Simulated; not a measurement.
# CdAs2C (II-IV-V2 ordering on zincblende lattice): testing the settings of Wannier runs, part 2 of 2

Which of these Wannier inputs for CdAs2C (II-IV-V2 ordering on zincblende lattice) end well? Each is run as it stands.

Plane waves, PAW; the settings change from run to run, as each input shows. The steps go on from the part before.

### Step 4. Try 3

File input.yaml:

```yaml
crystal:
  lattice:
    - [1.5183411176, 0.876614653, 9.2838276052]
    - [-1.5183411176, 0.876614653, 9.2838276052]
    - [0.0, -1.7532293059, 9.2838276052]
  atoms:
    - { symbol: Cd, position: [0.9735878035, -0.0264121965, -0.0264121965] }
    - { symbol: C, position: [0.493581991, 0.493581991, 0.493581991] }
    - { symbol: As, position: [0.4227695777, 0.4227695777, 0.4227695777] }
    - { symbol: As, position: [0.8600606279, 0.8600606279, 0.8600606279] }
kpoints:
  mp_grid: { grid: [8, 8, 8] }
  band_path:
    path:
      - [[0.0, 0.0, 0.0], [-0.5, -0.5, -0.5], [-0.5, -0.1726105743817, -0.8273894256183]]
      - [[-0.1726105743817, 0.1726105743817, -0.5], [3.659936766151e-16, 4.013331730758e-16, -0.5], [0.0, 0.0, 0.0], [3.838055169669e-16, 0.3363052871908, -0.3363052871908]]
      - [[-0.3363052871908, 3.196055993558e-16, -0.6636947128092], [-0.5, 2.348175369059e-16, -0.5], [0.0, 0.0, 0.0]]
    npoints: 10
hamiltonian:
  xc: pbe
scf:
  occupations: { method: fermi_dirac, width: 0.02 }
  n_extra_bands: 16
output:
  forces: false
  stress: false
  eigenvalues: true
  wannier:
    kmesh: [6, 6, 6]
    projections:
      - { species: C, l: s, shell: 2 }
      - { species: C, l: p, shell: 2 }
      - { species: As, l: s, shell: 4 }
      - { species: As, l: p, shell: 4 }
      - { species: Cd, l: s, shell: 5 }
      - { species: Cd, l: p, shell: 5 }
    minimise: true
    write_hr: true
    conv_tol: 1.0e-08
    max_iter: 1000
    disentanglement: { window: [-12.21, 17.94], frozen_window: [8.06, 15.83] }
```

Started as:

```bash
dft run input.yaml --threads 4 --pin off --max-ram 3686MiB --backend cpu --events-out ev --progress --plain --runs-dir out
```

What it wrote:

```text
Warning: RAYON_NUM_THREADS=4 ignored (pool sized by the plan → 4); use --threads N
basis.fft_grid_basis auto: the FFT boxes are laid along the combinations [[1, 0, -1], [0, 1, -1], [0, 0, 1]] of the cell's own vectors, 3.037, 3.037 and 9.448 Å long. The dense box has 24×24×64 points. Along the cell's own vectors, as sized, it would have 64×64×64, 7.11 times as many. Of the 6 symmetry operations that the crystal satisfies within crystal.symmetry.tolerance (time reversal apart; of a slab, those that keep its plane) the dense box along the cell's own vectors carries 6, and the one as laid loses 4 of those. basis.fft_grid_basis: typed keeps the cell's own vectors: state it where this run's energies or levels are differenced outside the engine with another run's, or held beside a run that keeps those vectors.
Cd: the file doesn't list 5p, so it is added from the neutral free atom; the dataset's partial waves leave at most 1.3e-2 of an orbital's norm unspanned inside its sphere
scf.n_extra_bands = 16 over 27 filled bands (N_el = 54.0): the run solves 43 bands
Engine: dft, aarch64-unknown-linux-gnu
Pseudopotentials: kind: paw
Pseudopotential: Cd, paw, valence charge 20, recommended cutoff 420 eV (normal), Cd.paw
Pseudopotential: C, paw, valence charge 4, recommended cutoff 420 eV (normal), C.paw
Pseudopotential: As, paw, valence charge 15, recommended cutoff 420 eV (normal), As.paw
Functional definition: PBE
  parameter kappa = 0.804
  parameter beta = 0.06672455060314922
  exchange = pbe_x(kappa = kappa, mu = beta*pi^2/3)
  correlation = pbe_c(beta = beta)
Crystal: 4 atoms, lattice volume = 74.141 Å³
Basis set: ecut = 420 eV, 1447 PW (Γ), FFT grids on a1−a3, a2−a3, a3
Bands: 43, of which v1, the nominal top of the filled ones, is band 27 counted from 1 (26 counted from 0)
Symmetry: 6 space group operations
Space group: R3m (ITA 160), of the structure as read, at distance tolerance 4.2e-5 Å
k-points: 65 of 512 (time reversal used)
Non-local potential: Cd, projectors of the file, l = 0: 3, l = 1: 2, l = 2: 2, l = 3: 1
Non-local potential: C, projectors of the file, l = 0: 2, l = 1: 2, l = 2: 1
Non-local potential: As, projectors of the file, l = 0: 2, l = 1: 2, l = 2: 3, l = 3: 1
PAW form: soft (Blöchl's): semilocal exchange-correlation on the pseudo side does not see the compensation charge
PAW one-centre angular grid: Cd, 590 points (default); XC on 64 Gauss nodes
PAW one-centre angular grid: C, 110 points (default); XC on 64 Gauss nodes
PAW one-centre angular grid: As, 590 points (default); XC on 64 Gauss nodes
Initial density: superposition of atomic densities (neutral atoms: chi_scale 0, normalization atom), corrected by the library's trained network
Initial wavefunctions: pseudopotential atomic-orbital guess
Functional: x = pbe(κ = 0.804, μ = 0.2195149727645171), c = pbe(β = 0.06672455060314922)
SCF iter   1: F=—  HF=-18215.760555 eV  |F-HF|=—  |Δ(HF+E_count)|=         —  Δρ=3.82e-3  dr2=7.52e-2  ethr=1.77e-3  ⟨swp⟩=5.9  Hψ=11581  notcnv=0  defer=182
preconditioner: auto → Kerker (q_TF=auto, 2.588 Å⁻¹)  [metal: Δε(μ)=0.003 eV  Ē_g=15.936 eV  σ=0.020 eV  W_gap=0.04  n_scr=24 (ndim 8)  ℏωp=22.0 eV  f_vac=0.005  D(μ)=5.52/eV (n_scr^D=58)]
SCF iter   2: F=—  HF=-18215.755559 eV  |F-HF|=—  |Δ(HF+E_count)|=   5.00e-3  Δρ=2.39e-3  dr2=4.11e-2  ethr=1.39e-4  ⟨swp⟩=1.0  Hψ=3317  notcnv=0  defer=433
SCF iter   3: F=—  HF=-18215.750370 eV  |F-HF|=—  |Δ(HF+E_count)|=   5.19e-3  Δρ=8.12e-4  dr2=2.22e-3  ethr=7.60e-5  ⟨swp⟩=2.0  Hψ=2679  notcnv=0  defer=577
SCF iter   4: F=—  HF=-18215.750046 eV  |F-HF|=—  |Δ(HF+E_count)|=   3.24e-4  Δρ=6.06e-4  dr2=7.81e-4  ethr=4.12e-6  ⟨swp⟩=2.0  Hψ=3805  notcnv=0  defer=591
SCF iter   5: F=—  HF=-18215.750008 eV  |F-HF|=—  |Δ(HF+E_count)|=   3.83e-5  Δρ=2.75e-4  dr2=3.88e-4  ethr=1.45e-6  ⟨swp⟩=1.0  Hψ=2268  notcnv=0  defer=591
SCF iter   6: F=—  HF=-18215.749965 eV  |F-HF|=—  |Δ(HF+E_count)|=   4.29e-5  Δρ=9.78e-5  dr2=4.53e-5  ethr=7.18e-7  ⟨swp⟩=1.8  Hψ=2769  notcnv=0  defer=591
SCF iter   7: F=—  HF=-18215.749943 eV  |F-HF|=—  |Δ(HF+E_count)|=   2.18e-5  Δρ=3.38e-5  dr2=6.89e-6  ethr=8.39e-8  ⟨swp⟩=2.0  Hψ=2853  notcnv=0  defer=591
SCF iter   8: F=—  HF=-18215.749943 eV  |F-HF|=—  |Δ(HF+E_count)|=   2.66e-7  Δρ=1.86e-5  dr2=1.16e-6  ethr=1.28e-8  ⟨swp⟩=2.0  Hψ=2979  notcnv=0  defer=591
SCF iter   9: F=—  HF=-18215.749943 eV  |F-HF|=—  |Δ(HF+E_count)|=   2.97e-7  Δρ=7.37e-6  dr2=2.52e-7  ethr=2.15e-9  ⟨swp⟩=2.0  Hψ=3661  notcnv=0  defer=591
SCF iter  10: F=-18215.749943 eV  HF=-18215.749943 eV  |F-HF|=1.22e-8  |Δ(HF+E_count)|=   2.11e-8  Δρ=3.33e-6  dr2=1.98e-8  ethr=1.85e-10  ⟨swp⟩=7.8  Hψ=10869  notcnv=0
SCF 1 converged in 10 iterations: F = -18215.749943 eV  dr2 = 1.98e-8
NSCF: frozen V_eff on 73 k-points
NSCF: frozen V_eff on 34 k-points
the Wannier pass solved 34 of the 216 points of its mesh, and has the states at the others by symmetry: states obtained by the crystal's operations at points that were solved too leave a residual of 3.69e-13 eV (read by the count's bands and the next), within 5.56e-6 eV
SCF converged after 10 iterations
Free energy (F): -18215.749943 eV
Harris-Foulkes:  -18215.749943 eV  (|F-HF|=1.22e-8)
Internal energy: -18215.743294 eV  (E = F + TS)
E sigma→0 (E₀):  -18215.746619 eV
Entropy (-TS):   -0.006648 eV (-1.662 meV/atom)
Fermi energy:    11.835020 eV
--- Per-component energies (eV) ---
  E_band       = -896.148652
  E_kinetic    = 798.703241
  E_local      = -6762.154808  (includes V_loc(G=0)·N_el)
  E_nonlocal   = -1281.049950
  E_hartree    = 3434.594199
  E_xc         = -383.276143
  E_vxc        = -439.750647  (∫ρ·V_xc dr)
  E_paw        = -7851.644968  (= ΣΔE_a)
  E_vpaw       = -81.088489  (= ΣTr[D̂ρ^β])
  E_aug_tail   = 0.000035  (compensation charges beyond the density's cutoff)
  E_ewald      = -6170.914902
  E_smearing   = -0.006648  (= −TS)
  E_closure    = -0.000000  (closes the sum)
  Σ components = -18215.749943   (vs F -18215.749943, Δ=0.00e0)
--- Band table (eV; the first three rows and the last of 65) ---
  k-point 0: bands = ["-91.3962", "-52.4602", "-52.4191", "-52.4191", "-25.4137", "-25.4137", "-25.2920", "-25.2920", "-25.2785", "-24.6592", "-24.6572", "-24.6572", "-24.6302", "-24.6302", "-6.2377", "-1.9680", "2.0647", "2.5350", "2.5350", "2.8125", "3.0750", "3.0750", "5.9535", "7.3713", "9.2825", "9.2825", "13.2889", "14.6244", "15.5193", "15.5193", "15.5313", "16.7886", "16.7886", "21.3281", "22.9028", "23.5569", "23.5569", "24.7732", "24.9932", "24.9932", "25.5441", "26.5532", "26.8451"]
  k-point 1: bands = ["-91.3958", "-52.4596", "-52.4250", "-52.4206", "-25.4145", "-25.4086", "-25.2946", "-25.2927", "-25.2752", "-24.6590", "-24.6554", "-24.6530", "-24.6320", "-24.6306", "-5.9439", "-1.6907", "2.1778", "2.4904", "2.6577", "2.9568", "3.0548", "3.0917", "6.1593", "7.5684", "7.8355", "8.8326", "13.0749", "14.3155", "15.0248", "15.3815", "15.8383", "16.4377", "16.8730", "21.1486", "21.7919", "23.1656", "23.6158", "23.8547", "24.0675", "25.1567", "25.4040", "25.7618", "26.2658"]
  k-point 2: bands = ["-91.3947", "-52.4581", "-52.4392", "-52.4243", "-25.4167", "-25.3962", "-25.3006", "-25.2942", "-25.2673", "-24.6617", "-24.6478", "-24.6428", "-24.6363", "-24.6317", "-5.0776", "-0.9073", "2.1812", "2.6017", "2.7050", "2.9668", "3.0064", "3.6058", "5.1941", "7.0179", "7.9765", "8.3001", "10.8276", "13.2437", "14.4410", "14.5255", "16.2712", "17.3188", "17.4384", "19.0474", "20.1282", "20.7622", "21.5888", "23.2594", "24.4938", "24.7610", "24.7775", "25.6527", "26.2855"]
  k-point 64: bands = ["-91.3962", "-52.4602", "-52.4191", "-52.4191", "-25.4137", "-25.4137", "-25.2920", "-25.2920", "-25.2785", "-24.6592", "-24.6572", "-24.6572", "-24.6302", "-24.6302", "-6.2371", "-1.9821", "2.0762", "2.5350", "2.5350", "3.0750", "3.0750", "3.1284", "4.8217", "9.1357", "9.2827", "9.2827", "11.3589", "14.5662", "15.5153", "15.5153", "16.7929", "16.7929", "16.8681", "22.0411", "22.8832", "23.4703", "23.6439", "23.6439", "24.9400", "24.9400", "25.4666", "26.1056", "26.5803"]
Wannier search: line search 1 of at most 1000: gauge-dependent spread (as the search counts it) 76.3104884 Å², largest recent change 2.3e1 Å² and fall left 1.7e1 Å² against conv_tol 1.0e-8 Å², 0 stops escaped
Wannier search: line search 100 of at most 1000: gauge-dependent spread (as the search counts it) 25.1656061 Å², largest recent change 8.5e-3 Å² and fall left 1.1e-1 Å² against conv_tol 1.0e-8 Å², 0 stops escaped
Wannier search: line search 200 of at most 1000: gauge-dependent spread (as the search counts it) 24.7978382 Å², largest recent change 2.1e-3 Å² and fall left 1.2e-2 Å² against conv_tol 1.0e-8 Å², 0 stops escaped
Wannier search: line search 300 of at most 1000: gauge-dependent spread (as the search counts it) 16.1295759 Å², largest recent change 3.1e-3 Å² and fall left 2.5e-2 Å² against conv_tol 1.0e-8 Å², 0 stops escaped
Wannier search: line search 400 of at most 1000: gauge-dependent spread (as the search counts it) 15.8697805 Å², largest recent change 8.9e-4 Å² and fall left 1.0e-2 Å² against conv_tol 1.0e-8 Å², 0 stops escaped
Wannier search: line search 500 of at most 1000: gauge-dependent spread (as the search counts it) 15.7141292 Å², largest recent change 6.7e-3 Å² and fall left 4.0e-2 Å² against conv_tol 1.0e-8 Å², 0 stops escaped
Wannier search: line search 600 of at most 1000: gauge-dependent spread (as the search counts it) 15.5517323 Å², largest recent change 9.1e-4 Å² and fall left 8.6e-3 Å² against conv_tol 1.0e-8 Å², 0 stops escaped
Wannier search: line search 700 of at most 1000: gauge-dependent spread (as the search counts it) 15.4908389 Å², largest recent change 5.3e-4 Å² and fall left 3.8e-3 Å² against conv_tol 1.0e-8 Å², 0 stops escaped
Wannier search: line search 800 of at most 1000: gauge-dependent spread (as the search counts it) 15.4724632 Å², largest recent change 1.5e-4 Å² and fall left 1.0e-3 Å² against conv_tol 1.0e-8 Å², 0 stops escaped
Wannier search: line search 900 of at most 1000: gauge-dependent spread (as the search counts it) 15.4692491 Å², largest recent change 1.3e-5 Å² and fall left 7.2e-5 Å² against conv_tol 1.0e-8 Å², 0 stops escaped
Wannier search: line search 1000 of at most 1000: gauge-dependent spread (as the search counts it) 15.4687453 Å², largest recent change 5.3e-6 Å² and fall left 3.1e-5 Å² against conv_tol 1.0e-8 Å², 0 stops escaped
Error: MLWF gauge products (tight-binding model / AHC scan) refused: disentanglement did not converge (10000 iterations: Ω_I 34.652318 Å², its fractional change at most 8.378e-8 over the stop's window, against a conv_tol of 1e-10) — raise output.wannier.disentanglement.mix (β = 1.0 is wannier90's bcc-Fe tutorial18 setting) or try other windows
```

Wall time 42 s (4 threads of Arm Neoverse V1, shared host); peak memory 0.56 GiB.

The run did not converge. The last message names the cause.

### Step 5. How the runs ended

The summary covers parts 1 to 2.

```tsv
try	settings	ended	fault	time
1	PBE, 16 functions, 6×6×6, window -12.71 to 29.29 eV, frozen 5.29 to 14.79 eV	not converged	see the message	76 s
2	PBE, 7 functions, 6×6×6	refused	f orbitals are asked of an element that binds none here	0.08 s
3	PBE, 16 functions, 6×6×6, window -12.21 to 17.94 eV, frozen 8.06 to 15.83 eV	not converged	see the message	42 s
```

In words: 2 not converged, 1 refused. No run passed without a fault or warning, so no result is quoted.
